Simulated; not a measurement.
# WSe2N: the cost of one run

Method: DFT PBE+D3(BJ), scalar-relativistic, plane waves, PAW.

5 further runs of the same task are left out: 5 set aside as unsound or not needed.

## Step 1: The structure to begin with

The structure is hexagonal, space group P6_3/mmc (No. 194). Conventional cell: a = 3.279 Å, b = 3.279 Å, c = 12.788 Å, α = 90.00°, β = 90.00°, γ = 120.00°. W (site symmetry -6m2) is surrounded by 6 Se at 2.53 Å. Se (site symmetry 3m) is surrounded by 3 W at 2.53 Å.

Coordinates:

```
W Se
1.0
     3.27902    0.00000    0.00000
    -1.63951    2.83972    0.00000
     0.00000    0.00000   12.78790
W Se
2 4
Cartesian
  0.0000 1.8931 3.1970
  1.6395 0.9466 9.5909
  0.0000 1.8931 7.9066
  1.6395 0.9466 1.5126
  0.0000 1.8931 11.2753
  1.6395 0.9466 4.8813
```

It is the result of an earlier relaxation at this level (volume 19.85 Å³/atom; gap on the mesh: 1.00 eV).

## Step 3: The grid

Atoms count from 1 in the order of the input.

N is moved over the surface cell; relaxed at each place: the height of the adsorbate's atoms; substrate rigid; the origin of the map has the adsorbate above Se3.

- position of N4 along the first surface vector, from above Se3: 6 values from 0.000 to 0.833, periodic
- position of N4 along the second surface vector, from above Se3: 6 values from 0.000 to 0.833, periodic

Relaxed at each point: the height of the adsorbate's atoms; substrate rigid. Points are written as (first, second).

The two vectors of the plane (Å): (3.285, 0.000, 0.000); (-1.643, 2.845, 0.000).

(The set-up runs are not shown.)

## Step 4: The run at (0/6, 0/6) of the map's two axes

Input file input.yaml:

```yaml
crystal:
  lattice:
    - [3.2854807123, 0.0, 0.0]
    - [-1.6427403561, 2.8453097605, 0.0]
    - [0.0, 0.0, 18.8693306176]
  atoms:
    - { symbol: Se, position: [0.3333333333, 0.6666666667, 0.2119842024] }
    - { symbol: W, position: [0.6666666667, 0.3333333333, 0.3012648103] }
    - { symbol: Se, position: [0.3333333333, 0.6666666667, 0.3905454182] }
    - { symbol: "N", position: [0.3333333333, 0.6666666667, 0.4922978354], spin: 3.0 }
basis:
  ecutwfc: 420
kpoints:
  mp_grid: { grid: [9, 9, 1] }
hamiltonian:
  xc: pbe
  pseudopotentials: { kind: paw, paw: { folder: soft_1 } }
  dispersion: d3bj
scf:
  occupations: { method: gaussian, width: 0.05 }
output:
  forces: true
  eigenvalues: true
  populations: true
magnetization:
  spin_polarized: true
relax:
  adjacent_minimum: "off"
  f_tol: 0.025
  max_steps: 16
  constraints: [{ sites: [0, 1, 2] }, { sites: [3], fix: xy }]
efield:
  axis: 3
  dipole_correction: true
  ramp_width: 0.04
```

Started as:

```console
$ dft run input.yaml --threads 1 --pin off --max-ram 3072MiB --backend cpu --events-out ev --progress --plain --runs-dir out
```

What time and memory should one allow on 1 thread of Intel Xeon 6975P-C (Granite Rapids), shared host?

About 49 s, with a peak of 0.52 GiB.
